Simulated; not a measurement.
# SrSc3Zn: one candidate of a structure search

Aim: relax a trial structure of SrSc3Zn and see where it ends.

Method: DFT PBE, scalar-relativistic, plane waves, PAW.

## Step 1: The starting structure

Symmetry: Cmmm, No. 65, orthorhombic system. The conventional cell has a = 5.501 Å, b = 7.478 Å, c = 5.611 Å, α = 90.00°, β = 90.00°, γ = 90.00°. Around Sr (site symmetry mmm) lie 2 Zn at 2.75 Å and 2 Sc at 2.81 Å. Around Sc (site symmetry 2/m) lie 2 Sc at 2.32 Å. Sc (site symmetry mmm) has 4 Sc at 2.32 Å as nearest neighbours. Zn (site symmetry mmm) is surrounded by 2 Sr at 2.75 Å.

Structure file:

```
CELL_PARAMETERS angstrom
2.75048 -3.73900 0.00000
2.75048 3.73900 0.00000
0.00000 0.00000 5.61103
ATOMIC_POSITIONS crystal
Sr 0.00000 0.00000 0.00000
Sc 0.00000 0.50000 0.50000
Sc 0.50000 0.00000 0.50000
Sc 0.00000 0.00000 0.50000
Zn 0.50000 0.50000 0.00000
```

Recipe of the guess: random cell by space group and Wyckoff sites (Cmmm, No. 65). Lengths come from tabulated atomic sizes and are only a guess.

## Step 2: A first look at the guess

The input, input.yaml:

```yaml
crystal:
  lattice:
    - [2.75048418, -3.73900265, 0.0]
    - [2.75048418, 3.73900265, 0.0]
    - [0.0, 0.0, 5.61103028]
  atoms:
    - { symbol: Sr, position: [0.0, 0.0, 0.0] }
    - { symbol: Sc, position: [0.0, 0.5, 0.5] }
    - { symbol: Sc, position: [0.5, 0.0, 0.5] }
    - { symbol: Sc, position: [0.0, 0.0, 0.5] }
    - { symbol: Zn, position: [0.5, 0.5, 0.0] }
basis:
  ecutwfc: 420
kpoints:
  mp_grid: { grid: [4, 4, 4] }
hamiltonian:
  xc: pbe
scf:
  occupations: { method: gaussian, width: 0.1 }
  lower_state_search: "off"
output:
  forces: true
  stress: true
  eigenvalues: true
```

Launch:

```sh
> dft run input.yaml --threads 1 --pin off --max-ram 2560MiB --backend cpu --events-out ev --progress --plain --runs-dir out
```

The program printed (excerpt; [...] marks lines left out):

```text
[...]
SCF converged after 8 iterations
Free energy (F): -13263.707972 eV
[...]
E sigma→0 (E₀):  -13263.697499 eV
Entropy (-TS):   -0.020946 eV (-4.189 meV/atom)
Fermi energy:    9.894853 eV
[...]
--- Forces (eV/Å), atoms counted from 1 ---
  atom   1  Sr     0.00000000     0.00000000     0.00000000
  atom   2  Sc    -0.00000000     0.00000000     0.00000000
  atom   3  Sc     0.00000000     0.00000000     0.00000000
  atom   4  Sc     0.00000000     0.00000000     0.00000000
  atom   5  Zn    -0.00000000     0.00000000     0.00000000
[...]
--- Stress (GPa, compression-positive) ---
       28.606987       0.000000       0.000000
        0.000000      11.574485       0.000000
        0.000000       0.000000       3.636372
  P = ⅓ Tr σ = 14.6059 GPa (146.059 kbar)
--- Band table (eV; the first three rows and the last of 21) ---
[...]
```

Run time: 6 s. Hardware: 1 thread of Arm Neoverse V1, shared host; peak memory 0.4 GiB.

Read-out: pressure 14.6 GPa, largest force 0.00 eV/Å, gap on this mesh none (metal). A cheap, loose relaxation comes first.

## Step 3: Coarse relaxation

input.yaml: that of step 2 with these lines changed.

```diff
@@ -24 +24,6 @@
   eigenvalues: true
+relax:
+  adjacent_minimum: "off"
+  f_tol: 0.04
+  max_steps: 70
+  cell: { stress_tol: 0.4 }
```

Launch:

```sh
> dft run input.yaml --threads 1 --pin off --max-ram 2560MiB --backend cpu --events-out ev --progress --plain --runs-dir out
```

The program printed:

```text
Warning: RAYON_NUM_THREADS=1 ignored (pool sized by the plan → 1); use --threads N
Engine: dft, aarch64-unknown-linux-gnu
Pseudopotentials: kind: paw
Pseudopotential: Sr, paw, valence charge 10, recommended cutoff 420 eV (normal), Sr.paw
Pseudopotential: Sc, paw, valence charge 11, recommended cutoff 420 eV (normal), Sc.paw
Pseudopotential: Zn, paw, valence charge 12, recommended cutoff 420 eV (normal), Zn.paw
Functional definition: PBE
  parameter kappa = 0.804
  parameter beta = 0.06672455060314922
  exchange = pbe_x(kappa = kappa, mu = beta*pi^2/3)
  correlation = pbe_c(beta = beta)
Crystal: 5 atoms, lattice volume = 115.408 Å³
Basis set: ecut = 420 eV, 2259 PW (Γ), exchange–correlation on 64×64×80 points (8 copies of the dense FFT grid, shifted against one another)
Bands: 33, of which v1, the nominal top of the filled ones, is band 28 counted from 1 (27 counted from 0)
Symmetry: 8 space group operations
Space group: Cmmm (ITA 65), of the structure as read, at distance tolerance 4.9e-5 Å
k-points: 21 of 64
Non-local potential: Sr, projectors of the file, l = 0: 3, l = 1: 2, l = 2: 2
Non-local potential: Sc, projectors of the file, l = 0: 3, l = 1: 2, l = 2: 3, l = 3: 1
Non-local potential: Zn, projectors of the file, l = 0: 2, l = 1: 2, l = 2: 3, l = 3: 1
PAW form: soft (Blöchl's): semilocal exchange-correlation on the pseudo side does not see the compensation charge
PAW one-centre angular grid: Sr, 110 points (default); XC on 64 Gauss nodes
PAW one-centre angular grid: Sc, 590 points (default); XC on 64 Gauss nodes
PAW one-centre angular grid: Zn, 590 points (default); XC on 64 Gauss nodes
Initial density: superposition of atomic densities (neutral atoms: chi_scale 0, normalization atom), corrected by the library's trained network
Initial wavefunctions: pseudopotential atomic-orbital guess
Functional: x = pbe(κ = 0.804, μ = 0.2195149727645171), c = pbe(β = 0.06672455060314922)
SCF iter   1: F=—  HF=-13263.721762 eV  |F-HF|=—  |Δ(HF+E_count)|=         —  Δρ=7.59e-3  dr2=8.59e-2  ethr=1.77e-3  ⟨swp⟩=7.1  Hψ=3422  notcnv=0
preconditioner: auto → Kerker (q_TF=auto, 2.411 Å⁻¹)  [metal: Δε(μ)=0.018 eV  Ē_g=7.741 eV  σ=0.100 eV  W_gap=0.10  n_scr=24 (ndim 8)  ℏωp=18.6 eV  f_vac=0.000  D(μ)=4.16/eV (n_scr^D=28)]
SCF iter   2: F=—  HF=-13263.711630 eV  |F-HF|=—  |Δ(HF+E_count)|=   1.01e-2  Δρ=4.10e-3  dr2=2.74e-2  ethr=1.56e-4  ⟨swp⟩=1.4  Hψ=871  notcnv=0  defer=1
SCF iter   3: F=—  HF=-13263.708816 eV  |F-HF|=—  |Δ(HF+E_count)|=   2.81e-3  Δρ=1.39e-3  dr2=2.02e-3  ethr=4.98e-5  ⟨swp⟩=2.0  Hψ=937  notcnv=0  defer=1
SCF iter   4: F=—  HF=-13263.708368 eV  |F-HF|=—  |Δ(HF+E_count)|=   4.48e-4  Δρ=7.51e-4  dr2=8.10e-4  ethr=3.67e-6  ⟨swp⟩=2.0  Hψ=832  notcnv=0  defer=1
SCF iter   5: F=—  HF=-13263.708159 eV  |F-HF|=—  |Δ(HF+E_count)|=   2.09e-4  Δρ=3.09e-4  dr2=1.92e-4  ethr=1.47e-6  ⟨swp⟩=2.0  Hψ=858  notcnv=0  defer=1
SCF iter   6: F=—  HF=-13263.708128 eV  |F-HF|=—  |Δ(HF+E_count)|=   3.04e-5  Δρ=1.06e-4  dr2=2.76e-5  ethr=3.50e-7  ⟨swp⟩=2.0  Hψ=830  notcnv=0  defer=1
SCF iter   7: F=—  HF=-13263.707973 eV  |F-HF|=—  |Δ(HF+E_count)|=   1.56e-4  Δρ=3.42e-5  dr2=2.86e-6  ethr=5.03e-8  ⟨swp⟩=2.0  Hψ=932  notcnv=0  defer=2
SCF iter   8: F=-13263.707972 eV  HF=-13263.707972 eV  |F-HF|=2.41e-8  |Δ(HF+E_count)|=   3.85e-7  Δρ=7.43e-6  dr2=8.76e-8  ethr=1.82e-10  ⟨swp⟩=5.9  Hψ=3376  notcnv=0
SCF 1 converged in 8 iterations: F = -13263.707972 eV  dr2 = 8.76e-8
relax step   1: F+E_penalty+E_count = -13263.70797225 eV  Δ(F+E_penalty+E_count) = +0.000e0 eV  max|allowed force component| = 7.573e-30 eV/Å  Δτ_max = 0.0000 Å  P = +14.606 GPa  Ω = 115.408 Å³  (8 SCF iters, dr2 threshold 1.00e-7 eV, accepted)
Crystal: 5 atoms, lattice volume = 123.926 Å³
Basis set: ecut = 420 eV, 2431 PW (Γ), exchange–correlation on 64×64×80 points (8 copies of the dense FFT grid, shifted against one another)
Initial density: handed on by an earlier stage of this run
Initial wavefunctions: those handed on with the density
iter 1 solved again at ethr=1.23e-3 eV; its pass at ethr=3.10e-3 eV (dr2=6.79e-1 eV) is discarded
SCF iter   1: F=—  HF=-13264.815605 eV  |F-HF|=—  |Δ(HF+E_count)|=         —  Δρ=1.24e-2  dr2=6.91e-1  ethr=1.23e-3  ⟨swp⟩=1.0  Hψ=3936  notcnv=0
preconditioner: auto → Kerker (q_TF=auto, 2.383 Å⁻¹)  [metal: Δε(μ)=0.048 eV  Ē_g=7.813 eV  σ=0.100 eV  W_gap=0.25  n_scr=24 (ndim 8)  ℏωp=18.0 eV  f_vac=0.000  D(μ)=4.53/eV (n_scr^D=28)]
SCF iter   2: F=—  HF=-13264.746466 eV  |F-HF|=—  |Δ(HF+E_count)|=   6.91e-2  Δρ=5.69e-3  dr2=1.67e-1  ethr=1.23e-3  ⟨swp⟩=2.0  Hψ=807  notcnv=0
SCF iter   3: F=—  HF=-13264.727968 eV  |F-HF|=—  |Δ(HF+E_count)|=   1.85e-2  Δρ=4.34e-3  dr2=2.33e-2  ethr=3.04e-4  ⟨swp⟩=2.1  Hψ=1149  notcnv=0  defer=2
SCF iter   4: F=—  HF=-13264.717770 eV  |F-HF|=—  |Δ(HF+E_count)|=   1.02e-2  Δρ=1.00e-3  dr2=1.48e-3  ethr=4.23e-5  ⟨swp⟩=2.0  Hψ=905  notcnv=0  defer=2
SCF iter   5: F=—  HF=-13264.717810 eV  |F-HF|=—  |Δ(HF+E_count)|=   3.95e-5  Δρ=3.86e-4  dr2=2.13e-4  ethr=2.69e-6  ⟨swp⟩=2.0  Hψ=1106  notcnv=0  defer=1
SCF iter   6: F=—  HF=-13264.717541 eV  |F-HF|=—  |Δ(HF+E_count)|=   2.69e-4  Δρ=9.19e-5  dr2=2.39e-5  ethr=3.87e-7  ⟨swp⟩=2.0  Hψ=935  notcnv=0  defer=1
SCF iter   7: F=—  HF=-13264.717541 eV  |F-HF|=—  |Δ(HF+E_count)|=   4.51e-7  Δρ=5.36e-5  dr2=5.25e-6  ethr=4.35e-8  ⟨swp⟩=2.0  Hψ=912  notcnv=0  defer=1
SCF iter   8: F=-13264.717541 eV  HF=-13264.717541 eV  |F-HF|=7.29e-8  |Δ(HF+E_count)|=   7.95e-7  Δρ=1.13e-5  dr2=1.68e-7  ethr=9.09e-10  ⟨swp⟩=6.4  Hψ=3726  notcnv=0
SCF 2 converged in 8 iterations: F = -13264.717541 eV  dr2 = 1.68e-7
relax step   2: F+E_penalty+E_count = -13264.71754052 eV  Δ(F+E_penalty+E_count) = -1.010e0 eV  max|allowed force component| = 1.041e-29 eV/Å  Δτ_max = 0.0000 Å  P = +10.445 GPa  Ω = 123.926 Å³  energy of the carried Pulay correction = -1.542e-3 eV  (8 SCF iters, dr2 threshold 5.00e-7 eV, accepted)
Crystal: 5 atoms, lattice volume = 133.170 Å³
Basis set: ecut = 420 eV, 2589 PW (Γ), exchange–correlation on 64×64×80 points (8 copies of the dense FFT grid, shifted against one another)
iter 1 solved again at ethr=1.35e-3 eV; its pass at ethr=3.10e-3 eV (dr2=7.43e-1 eV) is discarded
SCF iter   1: F=—  HF=-13265.544762 eV  |F-HF|=—  |Δ(HF+E_count)|=         —  Δρ=1.24e-2  dr2=7.55e-1  ethr=1.35e-3  ⟨swp⟩=1.0  Hψ=4170  notcnv=0
preconditioner: auto → Resta (q_TF=auto, 2.354 Å⁻¹)  ε∞=10.7  [insulator: Δε(μ)=0.106 eV  Ē_g=4.957 eV  σ=0.100 eV  W_gap=0.52  n_scr=28 (ndim 8)  ℏωp=15.4 eV  f_vac=0.000  D(μ)=4.04/eV (n_scr^D=24)  ε∞_Penn≈10.7]
SCF iter   2: F=—  HF=-13265.459833 eV  |F-HF|=—  |Δ(HF+E_count)|=   8.49e-2  Δρ=4.28e-3  dr2=9.72e-2  ethr=1.35e-3  ⟨swp⟩=2.0  Hψ=857  notcnv=0
preconditioner: auto → Kerker (q_TF=auto, 2.354 Å⁻¹)  [metal: Δε(μ)=0.044 eV  Ē_g=4.747 eV  σ=0.100 eV  W_gap=0.24  n_scr=28 (ndim 8)  ℏωp=15.4 eV  f_vac=0.000  D(μ)=3.75/eV (n_scr^D=24)]
SCF iter   3: F=—  HF=-13265.449333 eV  |F-HF|=—  |Δ(HF+E_count)|=   1.05e-2  Δρ=3.23e-3  dr2=1.23e-2  ethr=1.77e-4  ⟨swp⟩=2.0  Hψ=1064  notcnv=0
SCF iter   4: F=—  HF=-13265.444003 eV  |F-HF|=—  |Δ(HF+E_count)|=   5.33e-3  Δρ=8.96e-4  dr2=1.27e-3  ethr=2.24e-5  ⟨swp⟩=2.0  Hψ=879  notcnv=0
SCF iter   5: F=—  HF=-13265.443997 eV  |F-HF|=—  |Δ(HF+E_count)|=   6.20e-6  Δρ=3.78e-4  dr2=2.21e-4  ethr=2.30e-6  ⟨swp⟩=2.0  Hψ=949  notcnv=0
SCF iter   6: F=—  HF=-13265.443903 eV  |F-HF|=—  |Δ(HF+E_count)|=   9.40e-5  Δρ=9.59e-5  dr2=3.28e-5  ethr=4.01e-7  ⟨swp⟩=2.0  Hψ=1027  notcnv=0
SCF iter   7: F=—  HF=-13265.443900 eV  |F-HF|=—  |Δ(HF+E_count)|=   3.02e-6  Δρ=2.25e-5  dr2=1.05e-6  ethr=5.96e-8  ⟨swp⟩=2.0  Hψ=1081  notcnv=0
SCF iter   8: F=-13265.443899 eV  HF=-13265.443899 eV  |F-HF|=2.39e-8  |Δ(HF+E_count)|=   1.73e-7  Δρ=6.59e-6  dr2=6.41e-8  ethr=9.09e-10  ⟨swp⟩=8.7  Hψ=3577  notcnv=0
SCF 3 converged in 8 iterations: F = -13265.443899 eV  dr2 = 6.41e-8
relax step   3: F+E_penalty+E_count = -13265.44389940 eV  Δ(F+E_penalty+E_count) = -7.264e-1 eV  max|allowed force component| = 2.903e-28 eV/Å  Δτ_max = 0.0000 Å  P = +6.731 GPa  Ω = 133.170 Å³  energy of the carried Pulay correction = -3.094e-3 eV  (8 SCF iters, dr2 threshold 5.00e-7 eV, accepted)
[... from here on, the SCF cycles and remarks between the steps are left out ...]
relax step   4: F+E_penalty+E_count = -13265.89960277 eV  Δ(F+E_penalty+E_count) = -4.557e-1 eV  max|allowed force component| = 8.520e-30 eV/Å  Δτ_max = 0.0000 Å  P = +3.777 GPa  Ω = 142.710 Å³  energy of the carried Pulay correction = -4.580e-3 eV  (8 SCF iters, dr2 threshold 5.00e-7 eV, accepted)
relax step   5: F+E_penalty+E_count = -13266.13179966 eV  Δ(F+E_penalty+E_count) = -2.322e-1 eV  max|allowed force component| = 8.593e-29 eV/Å  Δτ_max = 0.0000 Å  P = +1.443 GPa  Ω = 151.833 Å³  energy of the carried Pulay correction = -5.904e-3 eV  (8 SCF iters, dr2 threshold 5.00e-7 eV, accepted)
relax step   6: F+E_penalty+E_count = -13266.18983877 eV  Δ(F+E_penalty+E_count) = -5.804e-2 eV  max|allowed force component| = 7.573e-30 eV/Å  Δτ_max = 0.0000 Å  P = -0.064 GPa  Ω = 157.981 Å³  energy of the carried Pulay correction = -6.747e-3 eV  (8 SCF iters, dr2 threshold 5.00e-7 eV, accepted)
relax step   7: F+E_penalty+E_count = -13266.19703804 eV  Δ(F+E_penalty+E_count) = -7.199e-3 eV  max|allowed force component| = 1.499e-29 eV/Å  Δτ_max = 0.0000 Å  P = -0.101 GPa  Ω = 156.897 Å³  energy of the carried Pulay correction = -6.601e-3 eV  (7 SCF iters, dr2 threshold 5.00e-7 eV, accepted)
relax step   8: F+E_penalty+E_count = -13266.27734399 eV  Δ(F+E_penalty+E_count) = -8.031e-2 eV  max|allowed force component| = 1.278e-29 eV/Å  Δτ_max = 0.0000 Å  P = +0.698 GPa  Ω = 156.897 Å³  stress off target by 1.91e0 GPa  SCF on the basis re-selected at this cell (its energy is not comparable with the rows above)  (9 SCF iters)
relax step   9: F+E_penalty+E_count = -13266.32710229 eV  Δ(F+E_penalty+E_count) = -4.976e-2 eV  max|allowed force component| = 1.783e-29 eV/Å  Δτ_max = 0.0000 Å  P = +0.149 GPa  Ω = 159.645 Å³  energy of the carried Pulay correction = -3.681e-4 eV  (7 SCF iters, dr2 threshold 5.00e-7 eV, accepted)
relax step  10: F+E_penalty+E_count = -13266.34363338 eV  Δ(F+E_penalty+E_count) = -1.653e-2 eV  max|allowed force component| = 5.049e-29 eV/Å  Δτ_max = 0.0000 Å  P = +0.135 GPa  Ω = 159.151 Å³  energy of the carried Pulay correction = -3.108e-4 eV  (7 SCF iters, dr2 threshold 5.00e-7 eV, accepted)
iter 1 solved again at ethr=2.49e-6 eV; its pass at ethr=3.10e-3 eV (dr2=1.37e-3 eV) is discarded
SCF iter   1: F=—  HF=-13266.342548 eV  |F-HF|=—  |Δ(HF+E_count)|=         —  Δρ=3.01e-4  dr2=4.87e-6  ethr=2.49e-6  ⟨swp⟩=3.0  Hψ=4998  notcnv=0
eigensolver tolerance schedule: the retry pair's looser diagonalisation over-reported the residual by 279.96 of it (diagonalisation noise at 0.29 of the residual, at the tolerance the schedule requests for it); recorded, not acted on — ethr = c·dr2/N_el stays at c = 1.0e-1
preconditioner: auto → Kerker (q_TF=auto, 2.286 Å⁻¹)  [metal: Δε(μ)=0.015 eV  Ē_g=4.511 eV  σ=0.100 eV  W_gap=0.08  n_scr=28 (ndim 8)  ℏωp=14.1 eV  f_vac=0.000  D(μ)=3.96/eV (n_scr^D=26)]
SCF iter   2: F=—  HF=-13266.343519 eV  |F-HF|=—  |Δ(HF+E_count)|=   9.71e-4  Δρ=1.53e-4  dr2=1.07e-6  ethr=8.85e-9  ⟨swp⟩=2.1  Hψ=1261  notcnv=0
SCF iter   3: F=—  HF=-13266.343901 eV  |F-HF|=—  |Δ(HF+E_count)|=   3.82e-4  Δρ=1.68e-5  dr2=3.06e-8  ethr=1.94e-9  ⟨swp⟩=2.0  Hψ=961  notcnv=0
SCF iter   4: F=—  HF=-13266.343905 eV  |F-HF|=—  |Δ(HF+E_count)|=   4.30e-6  Δρ=4.26e-6  dr2=1.57e-8  ethr=5.57e-11  ⟨swp⟩=2.0  Hψ=981  notcnv=0
iter 5 did not close the SCF: its close was put off for the readings that it lacked (scf_convergence_deferred on its scf_iter line)
SCF iter   5: F=-13266.343905 eV  HF=-13266.343905 eV  |F-HF|=2.00e-10  |Δ(HF+E_count)|=   1.54e-8  Δρ=1.01e-6  dr2=1.72e-9  ethr=2.85e-11  ⟨swp⟩=2.0  Hψ=827  notcnv=0
SCF iter   6: F=-13266.343905 eV  HF=-13266.343905 eV  |F-HF|=1.13e-10  |Δ(HF+E_count)|=  2.60e-10  Δρ=2.57e-7  dr2=3.50e-10  ethr=3.12e-12  ⟨swp⟩=3.0  Hψ=2548  notcnv=0
SCF 11 converged in 6 iterations: F = -13266.343905 eV  dr2 = 3.50e-10
relax step  11: F+E_penalty+E_count = -13266.34390502 eV  Δ(F+E_penalty+E_count) = -2.716e-4 eV  max|allowed force component| = 8.141e-29 eV/Å  Δτ_max = 0.0000 Å  P = +0.133 GPa  Ω = 159.151 Å³  stress off target by 2.95e-1 GPa  SCF on the basis re-selected at this cell (its energy is not comparable with the rows above)  (6 SCF iters)
basis re-selected at this cell: Δ(F+E_penalty+E_count) = -2.716e-4 eV, ΔP = -0.002 GPa vs the last step (what re-selecting the basis moved, of the pressure what is left beyond the Pulay correction that the steps carried, after the strain that the cell walked since its last selection, with what the two solves' SCF thresholds leave and, on support functions, any second-order correction that the steps lacked; it is no measure of the basis error at this ecutwfc). This SCF's stress stands 2.95e-1 GPa from its target on what of the cell is left free (relax.cell.stress_tol is 4.00e-1 GPa) and its largest allowed force component is 8.14e-29 eV/Å (relax.f_tol is 4.00e-2 eV/Å): within both
SCF converged after 6 iterations
Free energy (F): -13266.343905 eV
Harris-Foulkes:  -13266.343905 eV  (|F-HF|=1.13e-10)
Internal energy: -13266.324112 eV  (E = F + TS)
E sigma→0 (E₀):  -13266.334008 eV
Entropy (-TS):   -0.019793 eV (-3.959 meV/atom)
Fermi energy:    6.466223 eV
--- Per-component energies (eV) ---
  E_band       = -705.953411
  E_kinetic    = 1159.646202
  E_local      = -5895.175113  (includes V_loc(G=0)·N_el)
  E_nonlocal   = 1074.274760
  E_hartree    = 2171.296885
  E_xc         = -619.335324
  E_vxc        = -595.851128  (∫ρ·V_xc dr)
  E_paw        = -7392.461431  (= ΣΔE_a)
  E_vpaw       = -791.441926  (= ΣTr[D̂ρ^β])
  E_aug_tail   = -0.000343  (compensation charges beyond the density's cutoff)
  E_ewald      = -3764.569748
  E_smearing   = -0.019793  (= −TS)
  E_closure    = -0.000000  (closes the sum)
  Σ components = -13266.343905   (vs F -13266.343905, Δ=0.00e0)
--- Forces (eV/Å), atoms counted from 1 ---
  atom   1  Sr    -0.00000000     0.00000000     0.00000000
  atom   2  Sc     0.00000000     0.00000000     0.00000000
  atom   3  Sc     0.00000000     0.00000000     0.00000000
  atom   4  Sc     0.00000000     0.00000000     0.00000000
  atom   5  Zn     0.00000000     0.00000000     0.00000000
  max |Σ_I F_I| component: 1.01e-28 eV/Å
--- Stress (GPa, compression-positive) ---
        0.294824       0.000000       0.000000
        0.000000       0.145154       0.000000
        0.000000       0.000000      -0.040361
  P = ⅓ Tr σ = 0.1332 GPa (1.332 kbar)
--- Band table (eV; the first three rows and the last of 21) ---
  k-point 0: bands = ["-43.2974", "-43.2691", "-41.9571", "-29.0791", "-22.2222", "-22.2143", "-21.9741", "-21.9469", "-21.9389", "-21.9323", "-20.8285", "-20.3941", "-20.3868", "-11.2385", "-11.0563", "-11.0549", "-0.3001", "-0.2982", "-0.2501", "-0.2481", "-0.2479", "1.7478", "4.6803", "5.3275", "5.5905", "5.6168", "5.9514", "6.2983", "6.7130", "7.0214", "7.0358", "7.6412", "7.6442"]
  k-point 1: bands = ["-43.2974", "-43.2691", "-41.9571", "-29.0813", "-22.2221", "-22.2142", "-21.9736", "-21.9470", "-21.9389", "-21.9323", "-20.8155", "-20.3940", "-20.3867", "-11.2818", "-11.0578", "-11.0565", "-0.2999", "-0.2974", "-0.2498", "-0.2478", "-0.2456", "2.0326", "4.1050", "5.3429", "5.7244", "5.7486", "6.0030", "6.1981", "6.8174", "7.2828", "7.5915", "7.6078", "7.6185"]
  k-point 2: bands = ["-43.2974", "-43.2691", "-41.9570", "-29.0836", "-22.2221", "-22.2142", "-21.9732", "-21.9470", "-21.9389", "-21.9323", "-20.8025", "-20.3940", "-20.3867", "-11.3248", "-11.0594", "-11.0580", "-0.2996", "-0.2966", "-0.2495", "-0.2475", "-0.2433", "2.5814", "3.2717", "5.3594", "5.8709", "5.8923", "6.0476", "6.2635", "7.2363", "7.7813", "7.7819", "7.8627", "7.9893"]
  k-point 20: bands = ["-43.2745", "-43.2738", "-41.9821", "-29.0830", "-21.9825", "-21.9537", "-21.9529", "-21.9160", "-21.9035", "-21.8573", "-20.8201", "-20.7687", "-20.7682", "-11.3208", "-11.0705", "-11.0695", "-0.3050", "-0.2776", "-0.2568", "-0.2550", "-0.2365", "3.3637", "5.3872", "5.4414", "5.6934", "5.8319", "6.0754", "6.1154", "6.5810", "7.6669", "7.7060", "8.2071", "8.2257"]
--- Relaxed structure (9 steps of the walk, 9 accepted, 2 SCFs on fresh bases) ---
  F+E_penalty+E_count = -13266.34390502 eV   max|allowed force component| = 8.141e-29 eV/Å   (the final SCF, on the basis selected at the relaxed cell)
  cell:  # Å, volume = 159.1512 Å³
    - [3.6656940215001197, -3.71019760650422, 0.0]
    - [3.6656940215001197, 3.71019760650422, 0.0]
    - [0.0, 0.0, 5.85095432969835]
  atoms:
    - { symbol: Sr, position: [-1.2489029312827694e-35, -1.4259657687170011e-35, 0.0] }
    - { symbol: Sc, position: [0.0, 0.49999999999999994, 0.4999999999999999] }
    - { symbol: Sc, position: [0.49999999999999994, 0.0, 0.4999999999999999] }
    - { symbol: Sc, position: [4.606060480741493e-36, 2.835432106399173e-36, 0.4999999999999999] }
    - { symbol: Zn, position: [0.49999999999999994, 0.49999999999999994, 0.0] }
```

Wall time 86 s (1 thread of Arm Neoverse V1, shared host); peak memory 0.45 GiB.

The steps of the relaxation:

```csv
step,E - E(step 1) (eV/cell),largest force component (eV/Å),pressure (GPa),volume (Å³)
1,0.0000,0.0000,14.61,115.41
2,-1.0096,0.0000,10.44,123.93
3,-1.7359,0.0000,6.73,133.17
4,-2.1916,0.0000,3.78,142.71
5,-2.4238,0.0000,1.44,151.83
6,-2.4819,0.0000,-0.06,157.98
7,-2.4891,0.0000,-0.10,156.90
8,-2.5694,0.0000,0.70,156.90
9,-2.6191,0.0000,0.15,159.65
10,-2.6357,0.0000,0.14,159.15
11,-2.6359,0.0000,0.13,159.15
```

Step 1 is the start. Steps 8, 11 each repeat the geometry before them on a plane-wave basis chosen anew, so the energy can jump there without any move.

Lengths and angles in the start's conventional setting:

|  | before | after | change |
| --- | --- | --- | --- |
| a (Å) | 5.501 | 7.331 | +33.3 % |
| b (Å) | 7.478 | 7.420 | -0.8 % |
| c (Å) | 5.611 | 5.851 | +4.3 % |
| volume (Å³/atom) | 23.08 | 31.83 | +37.9 % |
| shortest distance (Å) | 2.321 | 2.608 | +12.4 % |
| space group (0.01 Å) | Cmmm | Cmmm | same |

The run keeps the 8 symmetry operations of the start, so it could not have lowered the symmetry.

(Part 1 of 2 ends here.)
